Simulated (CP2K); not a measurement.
# AM1 run of Ge2SiH5Cl (SMILES [Cl][GeH]1[SiH2][GeH2]1)

Aim: the vertical electron affinity of Ge2SiH5Cl at AM1, from 2 runs. 

The results are computed with CP2K 2026.2.

5 further runs of the same task are left out: 2 that didn't finish, 3 set aside as unsound or not needed.

## Step 1: Starting point

Ge2SiH5Cl: 9 atoms, total charge 0, spin state singlet. As SMILES, `[Cl][GeH]1[SiH2][GeH2]1`. The shape comes from a force field and isn't a relaxed structure.

Bond lengths: Cl1–Ge2 2.098 Å, Ge2–Si3 2.272 Å, Ge2–Ge4 2.407 Å, Si3–Ge4 2.230 Å, Ge2–H5 1.568 Å, Si3–H6 1.481 Å, Si3–H7 1.524 Å, Ge4–H8 1.530 Å, Ge4–H9 1.634 Å. Some angles: Cl1–Ge2–Si3 112.6°, Cl1–Ge2–Ge4 112.9°, Si3–Ge2–Ge4 56.8°, Ge2–Si3–Ge4 64.7°, Ge2–Ge4–Si3 58.5°, Cl1–Ge2–H5 122.5°, Si3–Ge2–H5 119.6°, Ge4–Ge2–H5 114.7°, Ge2–Si3–H6 115.2°, Ge2–Si3–H7 114.5°.

## Step 2: Energy and gradient at AM1

molecule.xyz

```xyz
9

Cl    -2.047600     1.625400    -1.224900
Ge    -0.397300     0.329900    -1.229800
Si     0.986700     0.672600     0.538900
Ge    -0.337200    -1.114900     0.695000
H      0.171000    -0.306900    -2.545100
H      0.632500     1.821900     1.402400
H      2.441500     0.297800     0.283500
H      0.281500    -2.485600     0.412600
H     -1.642600    -0.886400     1.650400
```

job.py

```python
import numpy as np
from ase.io import read
from ase.calculators.cp2k import CP2K

atoms = read("molecule.xyz")
atoms.set_cell([14.5, 14.3, 14.2])
atoms.center()
cp2k_input = """
&FORCE_EVAL
   METHOD QS
   &DFT
      &QS
         METHOD AM1
         EPS_DEFAULT 1.0E-10
         &SE
            &COULOMB
               CUTOFF [angstrom] 50
               RC_RANGE [angstrom] 0
            &END COULOMB
            &EXCHANGE
               CUTOFF [angstrom] 50
               RC_RANGE [angstrom] 0
            &END EXCHANGE
         &END SE
      &END QS
      &POISSON
         PERIODIC NONE
         POISSON_SOLVER ANALYTIC
      &END POISSON
      &SCF
         SCF_GUESS ATOMIC
         EPS_SCF 1.0E-06
         MAX_SCF 80
         ADDED_MOS 4
         &DIAGONALIZATION
            ALGORITHM STANDARD
         &END DIAGONALIZATION
         &MIXING
            METHOD DIRECT_P_MIXING
            ALPHA 0.4
         &END MIXING
      &END SCF
      &PRINT
         &MOMENTS
            PERIODIC F
            REFERENCE COM
            MAX_MOMENT 1
         &END MOMENTS
         &MO ON
            ENERGIES T
            OCCUPATION_NUMBERS T
            NDIGITS 6
            &EACH
               QS_SCF 0
            &END EACH
            ADD_LAST NUMERIC
         &END MO
         &HIRSHFELD OFF
         &END HIRSHFELD
      &END PRINT
   &END DFT
   &SUBSYS
   &END SUBSYS
&END FORCE_EVAL
"""
cp2k = CP2K(command="cp2k.psmp -s", label="job", inp=cp2k_input, basis_set=None, basis_set_file=None, potential_file=None, pseudo_potential=None, xc=None, cutoff=None, max_scf=None, charge=None, uks=False,
            force_eval_method=None, print_level="LOW", poisson_solver=None, stress_tensor=False)
atoms.calc = cp2k
e = atoms.get_potential_energy()
f = atoms.get_forces()
print(f"energy = {e:.6f} eV")
print("forces (eV/angstrom):")
for s, v in zip(atoms.get_chemical_symbols(), f):
    print(f"{s:2s} {v[0]:10.5f} {v[1]:10.5f} {v[2]:10.5f}")
```

Started as:

```
$ OMP_NUM_THREADS=1 python job.py
```

The log of the run:

```text
energy = -690.059323 eV
forces (eV/angstrom):
Cl   -0.28151    0.29538   -0.30078
Ge   -0.56752   -1.08365   -0.56877
Si    2.25541    0.76002    1.13803
Ge   -1.42322    0.30696    0.00969
H    -0.21011    0.30788   -0.03704
H     0.31265   -0.32545   -0.23629
H    -0.98891    0.46082    0.30541
H     0.01844   -0.34377    0.19166
H     0.88477   -0.37819   -0.50192
```

job.out:

```text
CP2K| version string:                                       CP2K version 2026.2
 CP2K| Input file name                                                   job.inp

 GLOBAL| Basis set file name                                           BASIS_SET
 GLOBAL| Potential file name                                           POTENTIAL
 GLOBAL| Coordinate file name                                      __STD_INPUT__
 GLOBAL| Method name                                                        CP2K
 GLOBAL| Project name                                                        job
 GLOBAL| Run type                                                   ENERGY_FORCE
 GLOBAL| FFT library                                                       FFTW3
 GLOBAL| Diagonalization library                                       ScaLAPACK
 GLOBAL| Global print level                                                  LOW
 GLOBAL| Total number of message passing processes                             1
 GLOBAL| Number of threads for this process                                    1
 GLOBAL| CPU model name                                                  UNKNOWN

 GENERATE|  Preliminary Number of Bonds generated:                             0
 GENERATE|  Achieved consistency in connectivity generation.

 *** WARNING in qs_kind_types.F:2264 :: Information provided in the input ***
 *** file regarding BASIS for KIND <Cl> will be ignored!                  ***

 *** WARNING in qs_kind_types.F:2264 :: Information provided in the input ***
 *** file regarding BASIS for KIND <Ge> will be ignored!                  ***

 *** WARNING in qs_kind_types.F:2264 :: Information provided in the input ***
 *** file regarding BASIS for KIND <Si> will be ignored!                  ***

 *** WARNING in qs_kind_types.F:2264 :: Information provided in the input ***
 *** file regarding BASIS for KIND <H> will be ignored!                   ***

                                   2008 - 2015

 SEMIEMPIRICAL|                             Coulomb Integral cutoff/taper values
 SEMIEMPIRICAL| Cutoff [a.u.]                                             94.486
 SEMIEMPIRICAL| Taper  [a.u.]                                             94.486
 SEMIEMPIRICAL| Range  [a.u.]                                              0.000

 SEMIEMPIRICAL|                            Exchange Integral cutoff/taper values
 SEMIEMPIRICAL| Cutoff [a.u.]                                             94.486
 SEMIEMPIRICAL| Taper  [a.u.]                                             94.486
 SEMIEMPIRICAL| Range  [a.u.]                                              0.000

 TOTAL NUMBERS AND MAXIMUM NUMBERS

  Total number of            - Atomic kinds:                                   4
                             - Atoms:                                          9
                             - Shell sets:                                    13
                             - Shells:                                        13
                             - Primitive Cartesian functions:                 78
                             - Cartesian basis functions:                     21
                             - Spherical basis functions:                     21

  Maximum angular momentum of the orbital basis functions:                     1

 SCF PARAMETERS         Density guess:                                    ATOMIC
                        --------------------------------------------------------
                        max_scf:                                              80
                        max_scf_history:                                       0
                        max_diis:                                              4
                        --------------------------------------------------------
                        eps_scf:                                        1.00E-06
                        eps_scf_history:                                0.00E+00
                        eps_diis:                                       1.00E-01
                        eps_eigval:                                     1.00E-05
                        --------------------------------------------------------
                        level_shift [a.u.]:                             0.000000
                        added MOs                                         4    0
                        --------------------------------------------------------
                        Mixing method:                           DIRECT_P_MIXING
                        --------------------------------------------------------
                        No outer SCF

 Extrapolation method: initial_guess

 Number of electrons:                                                         24
 Number of occupied orbitals:                                                 12
 Number of molecular orbitals:                                                16

 Number of orbital functions:                                                 21
 Number of independent orbital functions:                                     21

 SCF WAVEFUNCTION OPTIMIZATION

  Step     Update method      Time    Convergence         Total energy    Change
  ------------------------------------------------------------------------------
     1 P_Mix/Diag. 0.40E+00    0.0     0.83777761       -22.1309681317 -2.21E+01
     2 P_Mix/Diag. 0.40E+00    0.0     0.49769866       -23.0933690460 -9.62E-01
     3 P_Mix/Diag. 0.40E+00    0.0     0.29607992       -23.8729283143 -7.80E-01
     4 P_Mix/Diag. 0.40E+00    0.0     0.17595228       -24.4175789388 -5.45E-01
     5 P_Mix/Diag. 0.40E+00    0.0     0.10429774       -24.7738955142 -3.56E-01
     6 P_Mix/Diag. 0.40E+00    0.0     0.06542138       -24.9992314893 -2.25E-01
     7 DIIS/Diag.  0.62E-02    0.0     0.10450405       -25.1390832902 -1.40E-01
     8 P_Mix/Diag. 0.40E+00    0.0     0.00962952       -25.3586680315 -2.20E-01
     9 DIIS/Diag.  0.86E-03    0.0     0.01667530       -25.3587017183 -3.37E-05
    10 DIIS/Diag.  0.17E-02    0.0     0.01193110       -25.3588861783 -1.84E-04
    11 DIIS/Diag.  0.21E-02    0.0     0.00258671       -25.3587697332  1.16E-04
    12 DIIS/Diag.  0.21E-02    0.0     0.00241694       -25.3587988817 -2.91E-05
    13 DIIS/Diag.  0.22E-02    0.0     0.06232703       -25.3587743612  2.45E-05
    14 DIIS/Diag.  0.75E-03    0.0     0.00553885       -25.3591533887 -3.79E-04
    15 DIIS/Diag.  0.67E-03    0.0     0.01641486       -25.3591674889 -1.41E-05
    16 DIIS/Diag.  0.34E-03    0.0     0.01162285       -25.3591995262 -3.20E-05
    17 DIIS/Diag.  0.13E-03    0.0     0.00424219       -25.3592120799 -1.26E-05
    18 DIIS/Diag.  0.66E-04    0.0     0.00135001       -25.3592142008 -2.12E-06
    19 DIIS/Diag.  0.37E-04    0.0     0.00132015       -25.3592144850 -2.84E-07
    20 DIIS/Diag.  0.78E-05    0.0     0.00027290       -25.3592146083 -1.23E-07
    21 DIIS/Diag.  0.65E-05    0.0     0.00002720       -25.3592146100 -1.78E-09
    22 DIIS/Diag.  0.53E-05    0.0     0.00011594       -25.3592146107 -6.13E-10
    23 DIIS/Diag.  0.22E-05    0.0     0.00003320       -25.3592146121 -1.43E-09
    24 DIIS/Diag.  0.14E-05    0.0     0.00001892       -25.3592146123 -2.34E-10
    25 DIIS/Diag.  0.10E-05    0.0     0.00001101       -25.3592146124 -1.12E-10
    26 DIIS/Diag.  0.83E-06    0.0     0.00001253       -25.3592146125 -5.72E-11
    27 DIIS/Diag.  0.67E-06    0.0     0.00000744       -25.3592146125 -5.03E-11
    28 DIIS/Diag.  0.56E-06    0.0     0.00000440       -25.3592146126 -2.46E-11
    29 DIIS/Diag.  0.51E-06    0.0     0.00000148       -25.3592146126 -1.08E-11
    30 DIIS/Diag.  0.51E-06    0.0     0.00000687       -25.3592146126 -3.95E-12
    31 DIIS/Diag.  0.46E-06    0.0     0.00000494       -25.3592146126 -1.29E-11
    32 DIIS/Diag.  0.48E-06    0.0     0.00000188       -25.3592146126  7.10E-12
    33 DIIS/Diag.  0.46E-06    0.0     0.00000130       -25.3592146126 -3.88E-12
    34 DIIS/Diag.  0.44E-06    0.0     0.00000126       -25.3592146126 -2.64E-12
    35 DIIS/Diag.  0.42E-06    0.0     0.00000056       -25.3592146126 -2.43E-12

  *** SCF run converged in    35 steps ***

  Core-core repulsion energy [eV]:                           1110.40762726779144
  Core Hamiltonian energy [eV]:                             -1080.89365220362038
  Two-electron integral energy [eV]:                        -1439.14659637693899
  Electronic energy [eV]:                                   -1800.46695039208998

  Total energy [eV]:                                         -690.05932312429832

  Atomic reference energy [eV]:                               690.61558611262581
  Heat of formation [kcal/mol]:                                12.82773026577973

 MO| EIGENVALUES AND OCCUPATION NUMBERS
 MO|
 MO|  Index      Eigenvalue [a.u.]        Eigenvalue [eV]             Occupation
 MO|      1              -1.350254             -36.742269               2.000000
 MO|      2              -0.670520             -18.245785               2.000000
 MO|      3              -0.539783             -14.688239               2.000000
 MO|      4              -0.517602             -14.084661               2.000000
 MO|      5              -0.491737             -13.380857               2.000000
 MO|      6              -0.480568             -13.076917               2.000000
 MO|      7              -0.468881             -12.758911               2.000000
 MO|      8              -0.439108             -11.948736               2.000000
 MO|      9              -0.430558             -11.716090               2.000000
 MO|     10              -0.421346             -11.465397               2.000000
 MO|     11              -0.380744             -10.360581               2.000000
 MO|     12              -0.354541              -9.647552               2.000000
 MO|     13              -0.094992              -2.584854               0.000000
 MO|     14              -0.065312              -1.777233               0.000000
 MO|     15              -0.046229              -1.257958               0.000000
 MO|     16              -0.025614              -0.697004               0.000000
 MO| Sum:                                                              24.000000
 MO| E(Fermi):           -0.354541 a.u.         -9.647552 eV
 MO| Band gap:            0.259549 a.u.          7.062698 eV

 SE_DIPOLE| Dipole type                                             non-periodic
 SE_DIPOLE| Moment [a.u.]          -1.05266387      -0.43492042       0.26927234
 SE_DIPOLE| Moment [Debye]         -2.67560441      -1.10545734       0.68442196
 SE_DIPOLE| Derivative [a.u.]       0.00000000       0.00000000       0.00000000

 ENERGY| Total FORCE_EVAL ( QS ) energy [hartree]            -25.359214612601892

 -------------------------------------------------------------------------------
 -                                                                             -
 -                                T I M I N G                                  -
 -                                                                             -
 -------------------------------------------------------------------------------
 SUBROUTINE                       CALLS  ASD         SELF TIME        TOTAL TIME
                                MAXIMUM       AVERAGE  MAXIMUM  AVERAGE  MAXIMUM
 CP2K                                 1  1.0    0.063    0.063    0.143    0.143
 qs_forces                            1  2.0    0.000    0.000    0.065    0.065
 qs_energies                          1  3.0    0.000    0.000    0.062    0.062
 scf_env_do_scf                       1  4.0    0.000    0.000    0.060    0.060
 scf_env_do_scf_inner_loop           35  5.0    0.002    0.002    0.060    0.060
 qs_scf_new_mos                      35  6.0    0.000    0.000    0.042    0.042
 calculate_dm_sparse                 35  7.0    0.000    0.000    0.026    0.026
 cp_dbcsr_plus_fm_fm_t               35  8.0    0.000    0.000    0.026    0.026
 dbcsr_multiply_generic              35  9.0    0.001    0.001    0.019    0.019
 qs_ks_update_qs_env                 35  6.0    0.000    0.000    0.013    0.013
 rebuild_ks_matrix                   36  6.9    0.000    0.000    0.013    0.013
 build_se_fock_matrix                36  7.9    0.000    0.000    0.013    0.013
 build_fock_matrix_coulomb           36  8.9    0.003    0.003    0.010    0.010
 make_m2s                            70 10.0    0.001    0.001    0.010    0.010
 read_input                           1  2.0    0.005    0.005    0.008    0.008
 -------------------------------------------------------------------------------

 -------------------------------------------------------------------------------
```

Run time: 1.3 s. Hardware: 1 thread of Arm Neoverse N1, shared host; peak memory 0.14 GiB.

(Part 1 of 2 ends here.)
